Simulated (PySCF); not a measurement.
# 4-fluoro-n-methylaniline: a tour of settings

Aim: see how 4-fluoro-n-methylaniline (`CNc1ccc(F)cc1`) answers to the choice of functional, basis, grid and SCF options.

The runs use PySCF 2.14.0, with density-fitted response routines of our own; the level of theory stands in each step. All values are computed, except where a source is named. Atoms count from 0, in the outputs and in this text.

### Step 1. The starting structure

17 atoms, charge 0, multiplicity 1; geometry from: GFN2-xTB.

Bonds of the start (Å): C0–N1 1.44, N1–C2 1.38, C2–C3 1.40, C3–C4 1.38, C4–C5 1.38, C5–F6 1.36, C5–C7 1.38, C7–C8 1.38, C8–C2 1.40, C0–H9 1.09, C0–H10 1.10, C0–H11 1.09, N1–H12 1.01, C3–H13 1.08, C4–H14 1.08, C7–H15 1.08, C8–H16 1.08.

### Step 2. NMR shieldings: PBE0/pcSseg-1

The job: settings as JSON, then the geometry in Å.

```
{"job": {"kind": "nmr", "xc": "PBE0", "basis": "pcSseg-1"}, "charge": 0, "multiplicity": 1}
C      2.644658     0.060930    -0.081980
N      1.527104    -0.810775     0.180752
C      0.235507    -0.349443     0.281284
C     -0.064128     1.003627     0.462563
C     -1.371619     1.420959     0.623446
C     -2.388860     0.487314     0.599308
F     -3.672141     0.898448     0.751936
C     -2.127082    -0.858825     0.417532
C     -0.820450    -1.268823     0.258290
H      2.762539     0.768866     0.739781
H      2.530948     0.624905    -1.016302
H      3.549605    -0.539409    -0.145024
H      1.610841    -1.744155    -0.191139
H      0.724503     1.737666     0.480589
H     -1.605559     2.464558     0.763094
H     -2.940864    -1.566387     0.399899
H     -0.602002    -2.317427     0.115524
```

With the program's defaults for keys left out, this is: GIAO PBE0/pcSseg-1 NMR shielding, non-relativistic, gas phase.

Command:

```bash
OMP_NUM_THREADS=1 python probes_run.py task.json out
```

One launch serves the whole session: the jobs run in the order shown.

Log:

```text
coarse grid: 14712 points
cycle   1  E = -425.5038143205  dE =  1.580e+00  |g| = 5.167e-01  |ddm| = 3.984e+00
cycle   2  E = -425.4943201854  dE =  9.494e-03  |g| = 6.050e-01  |ddm| = 1.014e+00
cycle   3  E = -425.5584094770  dE = -6.409e-02  |g| = 8.408e-02  |ddm| = 5.161e-01
cycle   4  E = -425.5596742082  dE = -1.265e-03  |g| = 4.042e-02  |ddm| = 1.144e-01
cycle   5  E = -425.5600656262  dE = -3.914e-04  |g| = 1.203e-02  |ddm| = 4.579e-02
cycle   6  E = -425.5600985016  dE = -3.288e-05  |g| = 3.342e-03  |ddm| = 1.516e-02
cycle   7  E = -425.5601011865  dE = -2.685e-06  |g| = 6.913e-04  |ddm| = 4.202e-03
final grid: 144032 points
cycle   8  E = -425.6179254166  dE = -4.861e-05  |g| = 9.018e-03  |ddm| = 5.182e-02
cycle   9  E = -425.6179178031  dE =  7.614e-06  |g| = 1.133e-02  |ddm| = 1.921e-02
cycle  10  E = -425.6179445618  dE = -2.676e-05  |g| = 1.537e-03  |ddm| = 1.114e-02
cycle  11  E = -425.6179449715  dE = -4.097e-07  |g| = 2.503e-04  |ddm| = 1.670e-03
cycle  12  E = -425.6179449800  dE = -8.536e-09  |g| = 1.535e-04  |ddm| = 3.408e-04
cycle  13  E = -425.6179449857  dE = -5.715e-09  |g| = 3.466e-05  |ddm| = 1.792e-04
cycle  14  E = -425.6179449860  dE = -3.021e-10  |g| = 6.044e-06  |ddm| = 3.926e-05
converged SCF energy = -425.6179449860

GIAO shielding tensors (ppm)
atom      isotropic    diamagn.    paramagn.     s11        s22        s33       span
  0 C      154.896     244.707     -89.811    130.914    150.496    183.277     52.363
  1 N      194.107     325.255    -131.148    157.007    171.670    253.643     96.636
  2 C       37.404     254.822    -217.418    -44.431      5.881    150.762    195.193
  3 C       75.271     255.831    -180.560    -10.814     58.069    178.560    189.374
  4 C       64.918     254.984    -190.067    -23.241     49.937    168.057    191.298
  5 C       22.303     255.810    -233.507    -54.239     37.606     83.543    137.782
  6 F      306.567     477.952    -171.384    239.109    324.776    355.817    116.708
  7 C       64.792     255.650    -190.858    -22.569     50.014    166.929    189.498
  8 C       68.281     255.817    -187.536    -15.836     62.360    158.319    174.155
  9 H       28.690      29.191      -0.500     24.826     26.345     34.900     10.074
 10 H       28.991      29.653      -0.662     24.946     26.470     35.557     10.612
 11 H       28.717      27.423       1.294     23.908     27.128     35.114     11.206
 12 H       28.647      35.669      -7.022     18.689     30.317     36.934     18.244
 13 H       25.226      33.654      -8.428     20.618     25.058     30.002      9.384
 14 H       24.481      29.599      -5.118     21.103     24.956     27.385      6.282
 15 H       24.555      29.257      -4.702     21.183     25.266     27.215      6.032
 16 H       25.123      33.037      -7.914     20.958     25.303     29.107      8.149
```

Wall time 15 s (1 thread of AMD EPYC 9R45, shared host); peak memory 0.85 GiB.

The references, computed at this level on geometries of the same kind, shield at (ppm): 1H TMS 31.72, 13C TMS 186.9, 19F CFCl3 170.9, 15N NH3 267.7. Their shielding less the atom's gives the shift. The references are single molecules in the gas phase, so shifts against H2O, NH3, PH3, H3PO4 or CFCl3 are not on the usual liquid scales and can be off by tens of ppm. Atoms listed in one row are averaged.

| atoms | environment | σ (ppm) | δ (ppm) | δ scaled to CDCl3 |
| --- | --- | --- | --- | --- |
| C5 | aromatic carbon bearing fluorine | 22.3 | 164.6 | 158.8 |
| C2 | aromatic carbon bearing nitrogen | 37.4 | 149.5 | 144.0 |
| C4, C7 | aromatic CH | 64.9 | 122.1 | 117.2 |
| C3, C8 | aromatic CH | 71.8 | 115.1 | 110.5 |
| C0 | methyl carbon bonded to N | 154.9 | 32.0 | 29.3 |
| H14, H15 | hydrogen on an aromatic CH | 24.52 | 7.20 | 6.89 |
| H13, H16 | hydrogen on an aromatic CH | 25.17 | 6.54 | 6.27 |
| H12 | hydrogen on an aniline-type nitrogen | 28.65 | 3.07 | – |
| H9, H10, H11 | hydrogen on a methyl carbon bonded to N | 28.80 | 2.92 | 2.86 |
| N1 | aniline-type nitrogen | 194.1 | 73.6 | – |
| F6 | aryl fluorine | 306.6 | -135.6 | – |

The scaled column applies a straight-line fit of computed shieldings to shifts measured in CDCl3, and one for carbons that bear F (root-mean-square error 0.16 ppm for H, 1.9 ppm for C).

Charges from the same density, by scheme (e):

| atoms | Mulliken | IAO | Hirshfeld | ESP fit |
| --- | --- | --- | --- | --- |
| C0 | -0.09 | -0.31 | -0.06 | -0.14 |
| N1 | -0.55 | -0.34 | -0.13 | -0.55 |
| C2 | 0.16 | 0.11 | 0.04 | 0.36 |
| C3, C8 | -0.09 | -0.20 | -0.07 | -0.29 |
| C4, C7 | -0.13 | -0.18 | -0.07 | -0.26 |
| C5 | 0.31 | 0.26 | 0.07 | 0.30 |
| F6 | -0.30 | -0.28 | -0.10 | -0.21 |

Mayer bond orders: C0–N1 0.98, N1–C2 1.07, C2–C3 1.35, C3–C4 1.43, C4–C5 1.44, C5–F6 0.87, C5–C7 1.41, C7–C8 1.47, C8–C2 1.34.

Ring of atoms C2, C3, C4, C5, C7, C8: NICS(0) -10.0, NICS(1) -10.5, NICS(1)zz -24.9 ppm (means of both faces).

### Step 3. Ultraviolet spectrum: PBE0/def2-SVPD

Same as in step 2 but for these lines:

```diff
@@ -1,2 +1,2 @@
-{"job": {"kind": "nmr", "xc": "PBE0", "basis": "pcSseg-1"}, "charge": 0, "multiplicity": 1}
+{"job": {"kind": "uv", "xc": "PBE0", "basis": "def2-SVPD", "nstates": 6, "ntriplets": 2}, "charge": 0, "multiplicity": 1}
 C      2.644658     0.060930    -0.081980
```

Level: TDDFT PBE0/def2-SVPD, vertical, gas phase, core orbitals frozen in the response.

Log:

```text
coarse grid: 14712 points
cycle   1  E = -425.2723007781  dE =  1.494e+00  |g| = 4.839e-01  |ddm| = 1.065e+01
cycle   2  E = -425.2626726333  dE =  9.628e-03  |g| = 5.632e-01  |ddm| = 2.461e+00
cycle   3  E = -425.3234666526  dE = -6.079e-02  |g| = 7.877e-02  |ddm| = 9.995e-01
cycle   4  E = -425.3245221612  dE = -1.056e-03  |g| = 4.081e-02  |ddm| = 2.930e-01
cycle   5  E = -425.3249397594  dE = -4.176e-04  |g| = 1.102e-02  |ddm| = 1.261e-01
cycle   6  E = -425.3249669627  dE = -2.720e-05  |g| = 3.607e-03  |ddm| = 3.860e-02
cycle   7  E = -425.3249701948  dE = -3.232e-06  |g| = 6.388e-04  |ddm| = 1.080e-02
final grid: 144032 points
cycle   8  E = -425.3824356039  dE = -5.185e-05  |g| = 8.893e-03  |ddm| = 2.907e-01
cycle   9  E = -425.3824261079  dE =  9.496e-06  |g| = 1.147e-02  |ddm| = 5.285e-02
cycle  10  E = -425.3824546117  dE = -2.850e-05  |g| = 1.507e-03  |ddm| = 2.597e-02
cycle  11  E = -425.3824550538  dE = -4.421e-07  |g| = 2.631e-04  |ddm| = 3.232e-03
cycle  12  E = -425.3824550645  dE = -1.066e-08  |g| = 1.583e-04  |ddm| = 1.200e-03
cycle  13  E = -425.3824550707  dE = -6.264e-09  |g| = 3.882e-05  |ddm| = 4.672e-04
cycle  14  E = -425.3824550711  dE = -3.980e-10  |g| = 5.031e-06  |ddm| = 1.435e-04
converged SCF energy = -425.3824550711

Static polarisability (au): isotropic 91.109, principal 56.316 93.976 123.036

Singlet excitations
state   eV       nm        f      main configurations
  1   4.4581    278.1   0.04709   H->L 0.94
  2   5.2309    237.0   0.00266   H->L+2 0.95
  3   5.4950    225.6   0.20441   H->L+1 0.88, H-1->L 0.08
  4   5.8344    212.5   0.01158   H->L+3 0.94
  5   6.1431    201.8   0.00028   H->L+4 0.97
  6   6.3840    194.2   0.00088   H->L+5 0.93

Triplet excitations (Tamm-Dancoff, eV): 3.5219 3.8516
```

Run time: 23 s. Hardware: 1 thread of AMD EPYC 9R45, shared host; peak memory 0.99 GiB.

Frontier orbitals and where they lie:

| orbital | eV | atoms |
| --- | --- | --- |
| HOMO−3 | -9.69 | F6 13 %, C5 12 %, C4 11 % |
| HOMO−2 | -8.49 | N1 26 %, C5 12 %, C4 10 % |
| HOMO−1 | -7.50 | C7 21 %, C3 21 %, C8 20 % |
| HOMO | -5.74 | N1 28 %, C5 14 %, C2 11 % |
| LUMO | -0.35 | C8 20 %, C4 19 %, C7 18 % |
| LUMO+1 | 0.39 | C2 20 %, C5 19 %, C7 11 % |
| LUMO+2 | 0.61 | C0 26 %, H12 15 %, H11 12 % |

With each of the 6 states as a Gaussian band of 0.4 eV half-width at 1/e, the curve within the window shown has maxima at 277 nm (ε 1,900), 225 nm (ε 8,600) L/(mol cm). Beyond the last state computed it falls off for lack of states. The curve at chosen wavelengths:

```tsv
nm	ε (L/mol/cm)
185	28
190	78
196	289
201	838
207	2397
212	4515
217	6807
223	8476
228	8291
234	6525
239	4610
244	2978
250	1780
255	1394
261	1417
266	1617
271	1816
277	1920
282	1856
288	1625
293	1356
298	1068
304	750
309	532
315	333
320	217
```

Further results of this job:

| property | computed |
| --- | --- |
| dipole moment (D) | 3.52 |
| polarisability (Å³) | 13.50 |
| HOMO–LUMO gap (eV) | 5.39 |
| −ε(HOMO) (eV) | 5.74 |

### Step 4. TDDFT and polarisability: PBE0/pcSseg-1 in dichloromethane

Same as in step 3 but for these lines:

```diff
@@ -1,2 +1,2 @@
-{"job": {"kind": "uv", "xc": "PBE0", "basis": "def2-SVPD", "nstates": 6, "ntriplets": 2}, "charge": 0, "multiplicity": 1}
+{"job": {"kind": "uv", "xc": "PBE0", "basis": "pcSseg-1", "solvent": "dichloromethane", "nstates": 12, "ntriplets": 0, "tda": true, "scf": {"aux": "def2-qzvpp-jkfit", "guess": "vsap"}}, "charge": 0, "multiplicity": 1}
 C      2.644658     0.060930    -0.081980
```

Method: TDA PBE0/pcSseg-1, vertical, IEF-PCM dichloromethane (non-equilibrium linear response), core orbitals frozen in the response.

Log:

```text
final grid: 144032 points
cycle   1  E = -423.3809364278  dE =  6.990e-01  |g| = 2.890e+00  |ddm| = 6.370e+00
cycle   2  E = -412.5202270192  dE =  1.086e+01  |g| = 6.381e+00  |ddm| = 9.414e+00
cycle   3  E = -425.0664986659  dE = -1.255e+01  |g| = 1.763e+00  |ddm| = 7.393e+00
cycle   4  E = -425.6177930790  dE = -5.513e-01  |g| = 1.971e-01  |ddm| = 1.401e+00
cycle   5  E = -425.6176836077  dE =  1.095e-04  |g| = 2.006e-01  |ddm| = 4.034e-01
cycle   6  E = -425.6256665005  dE = -7.983e-03  |g| = 4.657e-02  |ddm| = 1.650e-01
cycle   7  E = -425.6261684141  dE = -5.019e-04  |g| = 1.427e-02  |ddm| = 4.744e-02
cycle   8  E = -425.6262034208  dE = -3.501e-05  |g| = 4.843e-03  |ddm| = 1.543e-02
cycle   9  E = -425.6262089656  dE = -5.545e-06  |g| = 1.642e-03  |ddm| = 5.280e-03
cycle  10  E = -425.6262095119  dE = -5.463e-07  |g| = 3.636e-04  |ddm| = 1.417e-03
cycle  11  E = -425.6262095407  dE = -2.874e-08  |g| = 6.213e-05  |ddm| = 2.829e-04
cycle  12  E = -425.6262095414  dE = -7.869e-10  |g| = 3.371e-05  |ddm| = 7.603e-05
cycle  13  E = -425.6262095417  dE = -2.627e-10  |g| = 8.827e-06  |ddm| = 3.163e-05
converged SCF energy = -425.6262095417

Static polarisability (au): isotropic 103.938, principal 49.639 116.106 146.070

Singlet excitations
state   eV       nm        f      main configurations
  1   4.5356    273.4   0.09040   H->L 0.92
  2   5.7662    215.0   0.38095   H->L+1 0.87, H-1->L 0.09
  3   6.1324    202.2   0.00337   H->L+2 0.96
  4   6.6185    187.3   0.00861   H->L+3 0.96
  5   6.7719    183.1   0.03703   H-2->L 0.61, H-1->L+1 0.32
  6   6.8385    181.3   0.00902   H->L+4 0.94
  7   7.1229    174.1   0.84484   H-1->L 0.77
  8   7.6938    161.1   0.00790   H->L+5 0.96
  9   7.7152    160.7   0.00693   H-3->L 0.98
 10   7.9404    156.1   0.78791   H-1->L+1 0.54, H-2->L 0.33
 11   8.0580    153.9   0.02473   H->L+6 0.93
 12   8.0917    153.2   0.00422   H-1->L+2 0.81, H-1->L+4 0.09
```

Wall time 15 s (1 thread of AMD EPYC 9R45, shared host); peak memory 0.97 GiB.

Key values: HOMO -5.67 eV, LUMO -0.33 eV; lowest singlet 4.54 eV.

### Step 5. Ultraviolet spectrum: LC-wPBE/pcSseg-1

Same as in step 4 but for these lines:

```diff
@@ -1,2 +1,2 @@
-{"job": {"kind": "uv", "xc": "PBE0", "basis": "pcSseg-1", "solvent": "dichloromethane", "nstates": 12, "ntriplets": 0, "tda": true, "scf": {"aux": "def2-qzvpp-jkfit", "guess": "vsap"}}, "charge": 0, "multiplicity": 1}
+{"job": {"kind": "uv", "xc": "LC-wPBE", "basis": "pcSseg-1", "nstates": 1, "ntriplets": 0, "tda": false}, "charge": 0, "multiplicity": 1}
 C      2.644658     0.060930    -0.081980
```

Method: TDDFT LC-wPBE/pcSseg-1, vertical, gas phase, core orbitals frozen in the response.

Log:

```text
coarse grid: 14712 points
cycle   1  E = -425.6807465261  dE =  2.156e+00  |g| = 5.391e-01  |ddm| = 3.914e+00
cycle   2  E = -425.7096146603  dE = -2.887e-02  |g| = 4.988e-01  |ddm| = 8.190e-01
cycle   3  E = -425.7446343274  dE = -3.502e-02  |g| = 6.714e-02  |ddm| = 3.845e-01
cycle   4  E = -425.7454839513  dE = -8.496e-04  |g| = 2.407e-02  |ddm| = 8.466e-02
cycle   5  E = -425.7456122698  dE = -1.283e-04  |g| = 6.710e-03  |ddm| = 3.141e-02
cycle   6  E = -425.7456234738  dE = -1.120e-05  |g| = 1.189e-03  |ddm| = 7.806e-03
cycle   7  E = -425.7456241197  dE = -6.459e-07  |g| = 5.545e-04  |ddm| = 2.449e-03
final grid: 144032 points
cycle   8  E = -425.8198330668  dE = -6.538e-05  |g| = 1.041e-02  |ddm| = 5.200e-02
cycle   9  E = -425.8198306101  dE =  2.457e-06  |g| = 1.125e-02  |ddm| = 1.730e-02
cycle  10  E = -425.8198505952  dE = -1.999e-05  |g| = 5.992e-04  |ddm| = 7.691e-03
cycle  11  E = -425.8198506912  dE = -9.604e-08  |g| = 2.490e-04  |ddm| = 7.105e-04
cycle  12  E = -425.8198507060  dE = -1.471e-08  |g| = 7.206e-05  |ddm| = 3.471e-04
cycle  13  E = -425.8198507072  dE = -1.275e-09  |g| = 1.932e-05  |ddm| = 8.425e-05
cycle  14  E = -425.8198507074  dE = -1.713e-10  |g| = 5.131e-06  |ddm| = 4.723e-05
converged SCF energy = -425.8198507074

Static polarisability (au): isotropic 77.813, principal 39.691 84.707 109.042

Singlet excitations
state   eV       nm        f      main configurations
  1   4.8071    257.9   0.07143   H->L 0.91
```

Run time: 23 s. Hardware: 1 thread of AMD EPYC 9R45, shared host; peak memory 0.9 GiB.

This run: HOMO -8.09 eV, LUMO 1.80 eV; lowest singlet 4.81 eV.

(Continued in part 2 of 2.)
